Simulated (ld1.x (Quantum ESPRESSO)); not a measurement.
# A TM potential for holmium, from input to tests, part 2 of 2

Do these settings give a usable potential? It is generated, then checked for transferability, scattering, ghosts and hardness.

ld1.x (Quantum ESPRESSO) 7.5; PBE, scalar-relativistic. The steps go on from the part before.

## 3. Transferability test

The input, Ho.test.in:

```
 &input
   title='Ho', zed=67., rel=1, dft='PBE', iswitch=2,
   config='[Xe] 4f11 5d0 6s2 6p0'
 /
 &test
   file_pseudo='Ho.UPF', nconf=8,
   configts(1)='4f11 5s2 5p6 5d0 6s2 6p0',
   configts(2)='4f11 5s2 5p6 5d0 6s1 6p0',
   configts(3)='4f11 5s2 5p6 5d0 6s0 6p0',
   configts(4)='4f10 5s2 5p6 5d0 6s0 6p0',
   configts(5)='4f11 5s2 5p6 5d0 6s0 6p2',
   configts(6)='4f11 5s2 5p6 5d0 6s0 6p1',
   configts(7)='4f11 5s2 5p6 5d1 6s0 6p0',
   configts(8)='4f10 5s2 5p6 5d0 6s2 6p0'
 /
```

On the command line:

```sh
$ ld1.x < Ho.test.in > Ho.test.out
```

Ho.test.out, the pseudopotential blocks:

```text
     ---------------------- Testing the pseudopotential ----------------------

     Ho
     scalar relativistic calculation

     atomic number is 67.00   valence charge is 21.00
     dft =PBE   lsd =0 sic =0 latt =0  beta=0.20 tr2=1.0E-14
     mesh =1265 r(mesh) =  99.01857 xmin = -7.00 dx = 0.01250

     n l     nl             e AE (Ry)        e PS (Ry)    De AE-PS (Ry)
     4 3     4F   1(11.00)       -0.23094       -0.23094       -0.00000
     1 0     5S   1( 2.00)       -3.70252       -3.70254        0.00002
     2 1     5P   1( 6.00)       -1.90109       -1.90109        0.00001
     3 2     5D   1( 0.00)       -0.07655       -0.07655       -0.00000
     2 0     6S   1( 2.00)       -0.27842       -0.28453        0.00611  !
     3 1     6P   1( 0.00)       -0.08425       -0.08496        0.00070

     eps = 4.2E-16  iter = 16

     Etot =  -25232.704068 Ry,  -12616.352034 Ha, -343308.428208 eV
     Etotps =  -387.841810 Ry,    -193.920905 Ha,   -5276.856649 eV

     Ekin =     350.973601 Ry,     175.486801 Ha,    4775.239115 eV
     Encl =    -649.935373 Ry,    -324.967687 Ha,   -8842.821240 eV
     Ehrt =     315.255550 Ry,     157.627775 Ha,    4289.270263 eV
     Ecxc =    -102.382829 Ry,     -51.191414 Ha,   -1392.989351 eV
     (Ecc =     -56.522759 Ry,     -28.261379 Ha,    -769.031310 eV)
     Epseu=    -301.752759 Ry,    -150.876379 Ha,   -4105.555437 eV

     ---------------------- End of pseudopotential test ----------------------

     ---------------------- Testing the pseudopotential ----------------------

     Ho
     [...]
     n l     nl             e AE (Ry)        e PS (Ry)    De AE-PS (Ry)
     4 3     4F   1(11.00)       -0.70925       -0.72298        0.01373  !
     1 0     5S   1( 2.00)       -4.18590       -4.19848        0.01258  !
     2 1     5P   1( 6.00)       -2.38334       -2.39552        0.01218  !
     3 2     5D   1( 0.00)       -0.49731       -0.51441        0.01710  !
     2 0     6S   1( 1.00)       -0.65789       -0.68973        0.03184  !
     3 1     6P   1( 0.00)       -0.40079       -0.42904        0.02825  !

     eps = 7.6E-15  iter = 11

     Etot =  -25232.240386 Ry,  -12616.120193 Ha, -343302.119494 eV
     Etotps =  -387.359668 Ry,    -193.679834 Ha,   -5270.296765 eV
     dEtot_ae =       0.463682 Ry
     dEtot_ps =       0.482143 Ry,   Delta E=      -0.018461 Ry

     [...]
     ---------------------- End of pseudopotential test ----------------------

     ---------------------- Testing the pseudopotential ----------------------

     Ho
     [...]
     n l     nl             e AE (Ry)        e PS (Ry)    De AE-PS (Ry)
     4 3     4F   1(11.00)       -1.26996       -1.29510        0.02514  !
     1 0     5S   1( 2.00)       -4.75287       -4.77442        0.02156  !
     2 1     5P   1( 6.00)       -2.94598       -2.96746        0.02149  !
     3 2     5D   1( 0.00)       -0.99377       -1.02633        0.03256  !
     2 0     6S   1( 0.00)       -1.08035       -1.14380        0.06345  !
     3 1     6P   1( 0.00)       -0.75086       -0.82890        0.07804  !

     eps = 6.9E-15  iter = 11

     Etot =  -25231.372311 Ry,  -12615.686156 Ha, -343290.308738 eV
     Etotps =  -386.446203 Ry,    -193.223101 Ha,   -5257.868440 eV
     dEtot_ae =       1.331757 Ry
     dEtot_ps =       1.395608 Ry,   Delta E=      -0.063851 Ry

     [...]
     ---------------------- End of pseudopotential test ----------------------

     ---------------------- Testing the pseudopotential ----------------------

     Ho
     [...]
     n l     nl             e AE (Ry)        e PS (Ry)    De AE-PS (Ry)
     4 3     4F   1(10.00)       -2.57904       -2.60612        0.02709  !
     1 0     5S   1( 2.00)       -5.88984       -5.91125        0.02141  !
     2 1     5P   1( 6.00)       -4.00596       -4.02813        0.02217  !
     3 2     5D   1( 0.00)       -1.83203       -1.85571        0.02369  !
     2 0     6S   1( 0.00)       -1.71921       -1.79703        0.07783  !
     3 1     6P   1( 0.00)       -1.29305       -1.38438        0.09133  !

     eps = 9.2E-15  iter = 22

     Etot =  -25229.464161 Ry,  -12614.732080 Ha, -343264.347028 eV
     Etotps =  -384.514649 Ry,    -192.257324 Ha,   -5231.588313 eV
     dEtot_ae =       3.239907 Ry
     dEtot_ps =       3.327161 Ry,   Delta E=      -0.087254 Ry

     [...]
     ---------------------- End of pseudopotential test ----------------------

     ---------------------- Testing the pseudopotential ----------------------

     Ho
     [...]
     n l     nl             e AE (Ry)        e PS (Ry)    De AE-PS (Ry)
     4 3     4F   1(11.00)       -0.43731       -0.43577       -0.00154
     1 0     5S   1( 2.00)       -3.91642       -3.91284       -0.00358
     2 1     5P   1( 6.00)       -2.11234       -2.10870       -0.00364
     3 2     5D   1( 0.00)       -0.22294       -0.22220       -0.00074
     2 0     6S   1( 0.00)       -0.38958       -0.39814        0.00857  !
     3 1     6P   1( 2.00)       -0.17001       -0.16389       -0.00612  !

     eps = 7.1E-15  iter = 13

     Etot =  -25232.289782 Ry,  -12616.144891 Ha, -343302.791566 eV
     Etotps =  -387.406336 Ry,    -193.703168 Ha,   -5270.931717 eV
     dEtot_ae =       0.414286 Ry
     dEtot_ps =       0.435474 Ry,   Delta E=      -0.021189 Ry

     [...]
     ---------------------- End of pseudopotential test ----------------------

     ---------------------- Testing the pseudopotential ----------------------

     Ho
     [...]
     n l     nl             e AE (Ry)        e PS (Ry)    De AE-PS (Ry)
     4 3     4F   1(11.00)       -0.81097       -0.82192        0.01095  !
     1 0     5S   1( 2.00)       -4.29118       -4.29990        0.00873  !
     2 1     5P   1( 6.00)       -2.48652       -2.49500        0.00847  !
     3 2     5D   1( 0.00)       -0.57460       -0.58740        0.01280  !
     2 0     6S   1( 0.00)       -0.71654       -0.74346        0.02692  !
     3 1     6P   1( 1.00)       -0.45480       -0.47197        0.01717  !

     eps = 7.3E-15  iter = 13

     Etot =  -25231.980809 Ry,  -12615.990404 Ha, -343298.587770 eV
     Etotps =  -387.093512 Ry,    -193.546756 Ha,   -5266.675536 eV
     dEtot_ae =       0.723259 Ry
     dEtot_ps =       0.748298 Ry,   Delta E=      -0.025039 Ry

     [...]
     ---------------------- End of pseudopotential test ----------------------

     ---------------------- Testing the pseudopotential ----------------------

     Ho
     [...]
     n l     nl             e AE (Ry)        e PS (Ry)    De AE-PS (Ry)
     4 3     4F   1(11.00)       -0.59376       -0.62288        0.02912  !
     1 0     5S   1( 2.00)       -4.06229       -4.08664        0.02435  !
     2 1     5P   1( 6.00)       -2.26723       -2.29036        0.02314  !
     3 2     5D   1( 1.00)       -0.42413       -0.45197        0.02785  !
     2 0     6S   1( 0.00)       -0.60687       -0.64905        0.04218  !
     3 1     6P   1( 0.00)       -0.36622       -0.40474        0.03853  !

     eps = 7.5E-15  iter = 11

     Etot =  -25232.068348 Ry,  -12616.034174 Ha, -343299.778803 eV
     Etotps =  -387.172714 Ry,    -193.586357 Ha,   -5267.753132 eV
     dEtot_ae =       0.635720 Ry
     dEtot_ps =       0.669096 Ry,   Delta E=      -0.033377 Ry

     [...]
     ---------------------- End of pseudopotential test ----------------------

     ---------------------- Testing the pseudopotential ----------------------

     Ho
     [...]
     n l     nl             e AE (Ry)        e PS (Ry)    De AE-PS (Ry)
     4 3     4F   1(10.00)       -1.33333       -1.33197       -0.00136
     1 0     5S   1( 2.00)       -4.64680       -4.64568       -0.00112
     2 1     5P   1( 6.00)       -2.77645       -2.77639       -0.00006
     3 2     5D   1( 0.00)       -0.70785       -0.70544       -0.00241
     2 0     6S   1( 2.00)       -0.77657       -0.79547        0.01890  !
     3 1     6P   1( 0.00)       -0.47498       -0.48720        0.01222  !

     eps = 2.2E-15  iter = 14

     Etot =  -25231.944344 Ry,  -12615.972172 Ha, -343298.091635 eV
     Etotps =  -387.084543 Ry,    -193.542272 Ha,   -5266.553510 eV
     dEtot_ae =       0.759724 Ry
     dEtot_ps =       0.757267 Ry,   Delta E=       0.002457 Ry

     [...]
     ---------------------- End of pseudopotential test ----------------------
```

Energies count from the reference configuration 4f11 5s2 5p6 5d0 6s2 6p0; the error is all-electron less pseudo.

```tsv
valence configuration	charge	ΔE all-electron (eV)	error AE − PS (meV)
4f11 5s2 5p6 5d0 6s1 6p0	+1	6.309	-251
4f11 5s2 5p6 5d0 6s0 6p0	+2	18.119	-869
4f10 5s2 5p6 5d0 6s0 6p0	+3	44.081	-1187
4f11 5s2 5p6 5d0 6s0 6p2	0	5.637	-288
4f11 5s2 5p6 5d0 6s0 6p1	+1	9.840	-341
4f11 5s2 5p6 5d1 6s0 6p0	+1	8.649	-454
4f10 5s2 5p6 5d0 6s2 6p0	+1	10.337	+33
```

## 4. Scattering by logarithmic derivatives

Taken from the files of the generation run. The phase is arctan(r·u′/u) with u = r·R, unwrapped, with energies in Ry. A pole is an energy at which the radial function vanishes at the test radius. The pseudo phase is shifted by a multiple of π to meet the all-electron one at the reference energy. Levels narrower than the energy grid can be missing from the poles. The last column is the largest difference on the grid between −1 and +1 Ry.

```tsv
channel	radius (bohr)	reference (Ry)	poles AE	poles PS	window around the reference with phases within 0.05 rad (Ry)	largest difference near zero (rad)
s	2.34	-3.70	-3.46	-3.46	below 0.3	0.132
p	2.34	-1.90	-1.33	-1.33	below 1.8	0.009
d	2.34	-0.08	1.77	1.75	below 4.7	0.001
f	2.34	-0.23	-0.15	-0.15	below 2.0	0.005
```

Phases (rad) along the scan:

| E (Ry) | s AE | s PS | d AE | d PS |
| --- | --- | --- | --- | --- |
| -6.00 | 1.353 | 1.353 | 1.391 | 1.391 |
| -5.48 | 1.329 | 1.329 | 1.382 | 1.382 |
| -4.96 | 1.289 | 1.289 | 1.371 | 1.371 |
| -4.44 | 1.190 | 1.189 | 1.359 | 1.358 |
| -3.92 | 0.011 | 0.007 | 1.343 | 1.343 |
| -3.40 | -1.597 | -1.598 | 1.323 | 1.323 |
| -2.88 | -1.716 | -1.717 | 1.297 | 1.297 |
| -2.36 | -1.773 | -1.774 | 1.262 | 1.261 |
| -1.84 | -1.820 | -1.822 | 1.208 | 1.207 |
| -1.32 | -1.871 | -1.876 | 1.115 | 1.115 |
| -0.80 | -1.939 | -1.948 | 0.918 | 0.918 |
| -0.28 | -2.040 | -2.059 | 0.323 | 0.323 |
| 0.24 | -2.218 | -2.265 | -0.840 | -0.840 |
| 0.76 | -2.588 | -2.720 | -1.311 | -1.312 |
| 1.28 | -3.313 | -3.540 | -1.483 | -1.485 |
| 1.80 | -3.971 | -4.114 | -1.576 | -1.578 |
| 2.32 | -4.287 | -4.370 | -1.640 | -1.643 |
| 2.84 | -4.442 | -4.499 | -1.696 | -1.701 |
| 3.36 | -4.532 | -4.578 | -1.754 | -1.762 |
| 3.88 | -4.592 | -4.632 | -1.825 | -1.839 |
| 4.40 | -4.635 | -4.673 | -1.929 | -1.957 |
| 4.92 | -4.668 | -4.706 | -2.117 | -2.186 |

## 5. Plane-wave convergence, by spherical Bessel functions

This step uses the generator's waves and projectors in a separate script. Basis: spherical Bessel functions vanishing at 20 bohr, q² up to the cutoff; potential fixed at the reference.

All-electron valence levels (Ry): 5p -1.9011, 6p -0.0843, 5d -0.0766, 4f -0.2309, 5s -3.7025, 6s -0.2784. The lowest levels of each channel (Ry) by cutoff; the last column sums, over occupied levels, occupation times the distance from the level at 400 Ry. A positive value at high cutoff is not a bound level.

| cutoff (Ry) | p #1 | p #2 | d #1 | f #1 | s #1 | s #2 | Σ f·Δε (mRy) |
| --- | --- | --- | --- | --- | --- | --- | --- |
| 8 | -1.7746 | -0.0758 | -0.0399 | 0.0955 | -3.1704 | -0.2406 | 5501.9 |
| 18 | -1.8883 | -0.0838 | -0.0756 | 0.0955 | -3.5707 | -0.2697 | 3960.5 |
| 35 | -1.9008 | -0.0848 | -0.0765 | 0.0955 | -3.6749 | -0.2827 | 3651.6 |
| 55 | -1.9010 | -0.0849 | -0.0765 | 0.0955 | -3.6944 | -0.2837 | 3609.1 |
| 90 | -1.9011 | -0.0849 | -0.0765 | 0.0955 | -3.7014 | -0.2845 | 3593.0 |
| 140 | -1.9011 | -0.0849 | -0.0765 | 0.0203 | -3.7025 | -0.2845 | 2763.3 |
| 230 | -1.9011 | -0.0849 | -0.0765 | -0.2303 | -3.7025 | -0.2845 | 7.0 |
| 400 | -1.9011 | -0.0849 | -0.0765 | -0.2309 | -3.7025 | -0.2845 | 0.0 |

The sum stays within 10 mRy from 230 Ry and within 1 mRy only somewhere over 300 Ry. The sum leaves out empty levels, which can need more. Ghost test: no level below the all-electron spectrum of its channel (p, d, f, s tested).

## 6. What came out

What follows sums up all 2 parts.

```
                                                quantity                                    value
               cutoffs for 10 and 1 mRy, occupied levels                   230 Ry and over 300 Ry
                                            bound ghosts                               none found
                       largest miss of a reference level                              83 meV (6s)
                            largest test error (AE − PS)  -1187 meV, for 4f10 5s2 5p6 5d0 6s0 6p0
largest phase difference near zero energy, channels read                                0.132 rad
```

Already in the reference configuration the 6s level is off by 83 meV; it has no partial wave or projector of its own. By total energies transferability is poor: the largest error is 1187 meV on 44.1 eV, for 4f10 5s2 5p6 5d0 6s0 6p0. By its cutoff, 230 Ry for the looser tolerance, it is very hard. The tighter tolerance needs over 300 Ry, and converged work needs a cutoff nearer that. The slowest occupied level is 4f: taken alone it needs 230 Ry to come within 1 mRy, against 100 Ry for 5s. The Bessel-basis test finds no level below the valence levels. Near zero energy the largest phase difference among the channels read is 0.13 rad, in the s channel.

Time and hardware: the run behind this took 2.9 s of wall time on one thread (processor not recorded).
